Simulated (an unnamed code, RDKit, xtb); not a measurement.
# C4H9NO2S: ranking a sample of isomers, part 2 of 2

Which of a sample of isomers of C4H9NO2S is the most stable in the gas at 298.15 K, and what are its properties? The sample is small against all isomers, and the most stable one of this formula need not be in it.

xtb, the unnamed code and PySCF; isolated molecules. The steps go on from the part before.

## Step 7: Are they minima? Harmonic frequencies

The lowest few in one piece go on as finalists. In this search the thermal terms come from GFN2-xTB at its own nearest minimum. The first, c974a:

File start.xyz:

```xyz
17
c974a
C      1.906708     1.347191     1.949625
C      0.519994     0.355671     0.309538
C     -0.700559    -0.554825     0.127938
C     -2.023416     0.101013     0.614867
N     -1.948187     0.592220     1.878484
O      0.808181     0.496318     1.696723
O     -3.045273     0.144732    -0.071255
S     -0.852550    -1.037248    -1.629891
H      1.726991     2.384236     1.577416
H      2.061723     1.380650     3.045169
H      2.837993     0.965659     1.468483
H      1.395908    -0.094147    -0.214730
H      0.325765     1.347994    -0.166314
H     -0.535894    -1.461919     0.750252
H     -2.162989    -0.609385    -1.632251
H     -1.027906     0.659416     2.330266
H     -2.759503     1.087006     2.250471
```

Started as:

```console
xtb start.xyz --gfn 2 --ohess tight
```

The program printed (excerpt; [...] marks lines left out):

```text
* xtb version 6.7.1
[...]
          :  # basis functions                  47          :
[...]
          :  # electrons                        48          :
[...]
          :  Hamiltonian                  GFN2-xTB          :
[...]
          :  net charge                          0          :
          :  unpaired electrons                  0          :
[...]
   *** convergence criteria satisfied after 11 iterations ***
[...]
   *** GEOMETRY OPTIMIZATION CONVERGED AFTER 19 ITERATIONS ***
[...]
   *** convergence criteria satisfied after 3 iterations ***
[...]
         ::                     SUMMARY                     ::
         :::::::::::::::::::::::::::::::::::::::::::::::::::::
         :: total energy             -27.449667857844 Eh    ::
         :: gradient norm              0.000208960213 Eh/a0 ::
         :: HOMO-LUMO gap              3.807646739586 eV    ::
         ::.................................................::
         :: SCC energy               -27.703321471124 Eh    ::
         :: -> isotropic ES            0.058688948360 Eh    ::
         :: -> anisotropic ES         -0.000846854090 Eh    ::
         :: -> anisotropic XC          0.006469619181 Eh    ::
         :: -> dispersion             -0.012164135946 Eh    ::
         :: repulsion energy           0.253653613281 Eh    ::
         :: add. restraining           0.000000000000 Eh    ::
         :: total charge               0.000000000000 e     ::
         :::::::::::::::::::::::::::::::::::::::::::::::::::::
[...]
        24        2.0000           -0.3677049             -10.0058 (HOMO)
        25                         -0.2277766              -6.1981 (LUMO)
[...]
molecular dipole:
                 x           y           z       tot (Debye)
 q only:        0.760       0.639       1.305
   full:        0.936       0.962       1.713       5.531
molecular quadrupole (traceless):
[...]
          | TOTAL ENERGY              -27.449667857845 Eh   |
          | TOTAL ENTHALPY            -27.308702415519 Eh   |
          | TOTAL FREE ENERGY         -27.354805950799 Eh   |
          | GRADIENT NORM               0.000209072654 Eh/α |
[...]
```

## Step 8: Zero-point energy and free-energy terms

As xtb prints them, at 298.15 K, with its own treatment of low modes:

| label | SMILES | spin | lowest mode (cm⁻¹) | zero-point (kcal/mol) | G − E (kcal/mol) |
| --- | --- | --- | --- | --- | --- |
| c974a | COC[C@H](S)C(N)=O | singlet | 41 | 81.6 | 59.5 |
| c277a | CO[C@H](SC)C(N)=O | singlet | 38 | 82.3 | 59.9 |
| c102a | COC(OC)C(N)=S | singlet | 30 | 82.9 | 60.7 |

## Step 9: The final energy

Single points at CCSD(T)/def2-SVP + MP2/def2-TZVPP - MP2/def2-SVP on the refined geometries decide the order.

c974a, CCSD(T)/def2-SVP:

File input.yaml:

```yaml
crystal:
  periodic: [false, false, false]
  atoms:
    - symbol: C
      position_ang: [1.906708, 1.347191, 1.949625]
    - symbol: C
      position_ang: [0.519994, 0.355671, 0.309538]
    - symbol: C
      position_ang: [-0.700559, -0.554825, 0.127938]
    - symbol: C
      position_ang: [-2.023416, 0.101013, 0.614867]
    - symbol: "N"
      position_ang: [-1.948187, 0.592220, 1.878484]
    - symbol: O
      position_ang: [0.808181, 0.496318, 1.696723]
    - symbol: O
      position_ang: [-3.045273, 0.144732, -0.071255]
    - symbol: S
      position_ang: [-0.852550, -1.037248, -1.629891]
    - symbol: H
      position_ang: [1.726991, 2.384236, 1.577416]
    - symbol: H
      position_ang: [2.061723, 1.380650, 3.045169]
    - symbol: H
      position_ang: [2.837993, 0.965659, 1.468483]
    - symbol: H
      position_ang: [1.395908, -0.094147, -0.214730]
    - symbol: H
      position_ang: [0.325765, 1.347994, -0.166314]
    - symbol: H
      position_ang: [-0.535894, -1.461919, 0.750252]
    - symbol: H
      position_ang: [-2.162989, -0.609385, -1.632251]
    - symbol: H
      position_ang: [-1.027906, 0.659416, 2.330266]
    - symbol: H
      position_ang: [-2.759503, 1.087006, 2.250471]
basis:
  gaussian: {orbitals: def2-SVP}
total_charge: 0
correlation: {method: ccsd_t, frozen_orbitals: {"N": 1, S: 5, O: 1, C: 1, H: 0}}
```

Started as:

```console
dft run input.yaml --threads 4 --pin off --max-ram 7830MiB --events-out events.jsonl --progress --plain --runs-dir runs
```

The program printed (excerpt; [...] marks lines left out):

```text
Warning: RAYON_NUM_THREADS=4 ignored (pool sized by the plan → 4); use --threads N
Functional definition: HF
  name "HF"
[...]
1616 factors; integrals over basis functions are off by at most 1.3e-3 eV
[...]
mean field -20626.55622273 eV, -758.0119600035 hartree, gradient 1.1e-6 eV, S^2 0.000000; 0 other end points of the search recorded, 0 dependent functions left out
12 core orbitals not correlated: weight in the atoms' cores, before any rotation towards them, 1.000 or more for the frozen orbitals, at most 0.000 for the correlated occupied ones
reference -20626.55622273 eV, -758.0119600035 hartree; 24, 24 occupied and 125, 125 virtual orbitals, 1616 factors
second order -33.29841916 eV of doubles, -0.00000000 eV of singles
cycle   1  -33.99039620 eV  change   -6.9e-1 eV  update   1.4e-1
[...]
cycle   9  -35.11688069 eV  change   -1.4e-5 eV  update   3.1e-5
perturbative correction -1.13497271 eV, -0.0417094777 hartree
Total energy: -20662.80807613 eV, -759.3441910433 hartree
```

Run time: 38 s. Hardware: 4 threads of Intel Xeon Platinum 8488C (Sapphire Rapids), shared host; peak memory 1.8 GiB.

## Step 10: c974a at MP2/def2-TZVPP

input.yaml, as its differences from that of step 9:

```diff
@@ -11,3 +11,3 @@
       position_ang: [-2.023416, 0.101013, 0.614867]
-    - symbol: "N"
+    - symbol: N
       position_ang: [-1.948187, 0.592220, 1.878484]
@@ -38,4 +38,6 @@
 basis:
-  gaussian: {orbitals: def2-SVP}
-total_charge: 0
-correlation: {method: ccsd_t, frozen_orbitals: {"N": 1, S: 5, O: 1, C: 1, H: 0}}
+  gaussian:
+    orbitals: def2-TZVPP
+correlation:
+  method: mp2
+  frozen_orbitals: {"N": 1, S: 5, O: 1, C: 1, H: 0}
```

Started as:

```console
dft run input.yaml --threads 4 --pin off --max-ram 7830MiB --events-out events.jsonl --progress --plain --runs-dir runs
```

The program printed:

```text
Warning: RAYON_NUM_THREADS=4 ignored (pool sized by the plan → 4); use --threads N
[... 2 set-up lines as earlier in the session ...]
  exchange = exact_x
  correlation = 0
2315 factors; integrals over basis functions are off by at most 1.1e-3 eV
mean field evaluation 1: about -20635.7498 eV, gradient 4.8e1 eV
mean field evaluation 2: about -20636.2372 eV, gradient 4.8e1 eV
mean field evaluation 4: about -20641.5102 eV, gradient 6.9e0 eV
mean field evaluation 8: about -20641.6502 eV, gradient 6.0e-1 eV
mean field evaluation 16: about -20641.6526 eV, gradient 6.8e-6 eV
mean field -20641.65258664 eV, -758.5667411445 hartree, gradient 6.8e-6 eV, S^2 0.000000; 0 other end points of the search recorded, 0 dependent functions left out
12 core orbitals not correlated: weight in the atoms' cores, before any rotation towards them, 1.000 or more for the frozen orbitals, at most 0.000 for the correlated occupied ones
reference -20641.65258664 eV, -758.5667411445 hartree; 24, 24 occupied and 349, 349 virtual orbitals, 2315 factors
second order -41.74517795 eV of doubles, -0.00000000 eV of singles
Total energy: -20683.39776459 eV, -760.1008481382 hartree
```

Run time: 9.6 s. Hardware: 4 threads of Intel Xeon Platinum 8488C (Sapphire Rapids), shared host; peak memory 1.6 GiB.

## Step 11: c277a at CCSD(T)/def2-SVP

File input.yaml:

```yaml
crystal:
  periodic: [false, false, false]
  atoms:
    - {symbol: C, position_ang: [-0.555294, 0.337412, 1.756174]}
    - {symbol: C, position_ang: [0.761860, 0.897873, -0.143123]}
    - {symbol: C, position_ang: [-1.368466, 1.027026, -1.960381]}
    - {symbol: C, position_ang: [1.662841, 0.257807, -1.219414]}
    - {symbol: N, position_ang: [1.280475, -1.007855, -1.563516]}
    - {symbol: O, position_ang: [0.100430, -0.110548, 0.580524]}
    - {symbol: O, position_ang: [2.593428, 0.870767, -1.724294]}
    - {symbol: S, position_ang: [-0.378468, 2.139386, -0.911428]}
    - {symbol: H, position_ang: [0.175324, 0.735817, 2.498278]}
    - {symbol: H, position_ang: [-1.290206, 1.138552, 1.519384]}
    - {symbol: H, position_ang: [-1.076688, -0.534626, 2.193479]}
    - {symbol: H, position_ang: [1.419617, 1.525869, 0.501280]}
    - {symbol: H, position_ang: [-1.794074, 0.200978, -1.357764]}
    - {symbol: H, position_ang: [-2.196098, 1.637332, -2.369407]}
    - {symbol: H, position_ang: [-0.772616, 0.611727, -2.796650]}
    - {symbol: H, position_ang: [0.617905, -1.499074, -0.961297]}
    - {symbol: H, position_ang: [1.878233, -1.532092, -2.202947]}
basis:
  gaussian:
    orbitals: def2-SVP
correlation:
  method: ccsd_t
  frozen_orbitals: {"N": 1, S: 5, O: 1, C: 1, H: 0}
```

Started as:

```console
dft run input.yaml --threads 4 --pin off --max-ram 7830MiB --events-out events.jsonl --progress --plain --runs-dir runs
```

The program printed (excerpt; [...] marks lines left out):

```text
Warning: RAYON_NUM_THREADS=4 ignored (pool sized by the plan → 4); use --threads N
[... 2 set-up lines as earlier in the session ...]
[...]
1616 factors; integrals over basis functions are off by at most 9.7e-4 eV
[...]
mean field -20626.50058030 eV, -758.0099151816 hartree, gradient 1.0e-6 eV, S^2 0.000000; 0 other end points of the search recorded, 0 dependent functions left out
12 core orbitals not correlated: weight in the atoms' cores, before any rotation towards them, 1.000 or more for the frozen orbitals, at most 0.000 for the correlated occupied ones
reference -20626.50058030 eV, -758.0099151816 hartree; 24, 24 occupied and 125, 125 virtual orbitals, 1616 factors
second order -33.24265146 eV of doubles, -0.00000000 eV of singles
cycle   1  -33.92837875 eV  change   -6.9e-1 eV  update   1.4e-1
[...]
cycle   9  -35.06078197 eV  change   -2.5e-5 eV  update   4.1e-5
perturbative correction -1.13704850 eV, -0.0417857617 hartree
Total energy: -20662.69841077 eV, -759.3401609158 hartree
```

Wall time 34 s (4 threads of Intel Xeon Platinum 8488C (Sapphire Rapids), shared host); peak memory 1.8 GiB.

## Step 12: Putting it together

Energies in kcal/mol from c974a; G adds the thermal terms to the CCSD(T)/def2-SVP + MP2/def2-TZVPP - MP2/def2-SVP energy. The columns left of the relaxed level are at the tight-binding geometries.

| label | SMILES | spin | GFN2-xTB | HF/STO-3G | r2SCAN-D4/def2-SVP | PBE-D3(BJ)/def2-SVP | HF/def2-SVP | MP2/def2-SVP | CCSD(T)/def2-SVP + MP2/def2-TZVPP - MP2/def2-SVP | G | share at equilibrium | T1 |
| --- | --- | --- | --- | --- | --- | --- | --- | --- | --- | --- | --- | --- |
| c974a | COC[C@H](S)C(N)=O | singlet | 0.0 | 0.0 | 0.0 | 0.0 | 0.0 | 0.0 | 0.0 | 0.0 | 82.6 % | 0.014 |
| c277a | CO[C@H](SC)C(N)=O | singlet | 2.2 | -3.1 | 1.2 | 1.6 | 1.3 | 2.6 | 0.6 | 0.9 | 17.4 % | 0.014 |
| c102a | COC(OC)C(N)=S | singlet | 9.9 | 12.4 | 15.9 | 17.4 | 15.7 | 19.2 | 16.5 | 17.7 | < 0.1 % | 0.015 |

Lowest found: c974a, `COC[C@H](S)C(N)=O`, a singlet. Bond lengths: C2–C3 1.534 Å, C3–C4 1.555 Å, C4–N5 1.358 Å, C1–O6 1.412 Å, C2–O6 1.424 Å, C4–O7 1.232 Å, C3–S8 1.829 Å, C1–H9 1.116 Å, C1–H10 1.107 Å, C1–H11 1.116 Å, C2–H12 1.116 Å, C2–H13 1.118 Å, C3–H14 1.112 Å, S8–H15 1.379 Å, N5–H16 1.027 Å, N5–H17 1.021 Å. Some angles: C2–C3–C4 112.9°, C2–C3–S8 109.7°, C4–C3–S8 110.0°, C3–C2–O6 109.6°, C3–C4–N5 113.4°, C3–C4–O7 123.1°, N5–C4–O7 123.5°, C1–O6–C2 113.0°, C2–C3–H14 107.5°, C4–C3–H14 107.1°.

```xyz
17

C     1.9067    1.3472    1.9496
C     0.5200    0.3557    0.3095
C    -0.7006   -0.5548    0.1279
C    -2.0234    0.1010    0.6149
N    -1.9482    0.5922    1.8785
O     0.8082    0.4963    1.6967
O    -3.0453    0.1447   -0.0713
S    -0.8526   -1.0372   -1.6299
H     1.7270    2.3842    1.5774
H     2.0617    1.3806    3.0452
H     2.8380    0.9657    1.4685
H     1.3959   -0.0941   -0.2147
H     0.3258    1.3480   -0.1663
H    -0.5359   -1.4619    0.7503
H    -2.1630   -0.6094   -1.6323
H    -1.0279    0.6594    2.3303
H    -2.7595    1.0870    2.2505
```

## Step 13: Results

What follows sums up all 2 parts.

| quantity | value |
| --- | --- |
| lowest structure found | COC[C@H](S)C(N)=O, singlet |
| next finalist | CO[C@H](SC)C(N)=O, singlet, 0.9 kcal/mol higher in G |
| share at equilibrium, among the finalists | 82.6 % |
| funnel | 26 starts, 25 minima at GFN2-xTB, 13 screening runs, 3 relaxed, 3 ranked |

`COC[C@H](S)C(N)=O` comes out lowest. Its margin of 0.9 kcal/mol is inside the likely error of CCSD(T)/def2-SVP + MP2/def2-TZVPP - MP2/def2-SVP with harmonic terms (about 1.5 kcal/mol), so the order of the first two is not settled. GFN2-xTB, r2SCAN-D4/def2-SVP, PBE-D3(BJ)/def2-SVP, HF/def2-SVP and MP2/def2-SVP already put its bonding pattern lowest among the structures in one piece; HF/STO-3G favours the singlet CO[C@H](SC)C(N)=O. 5 minima inside the window were never screened. The search is not exhaustive (a finite list of starts, one conformer a finalist), so a lower isomer can't be ruled out. Only 8 drawn patterns were tried, so whole families of isomers are missing, and the result ranks this sample alone.
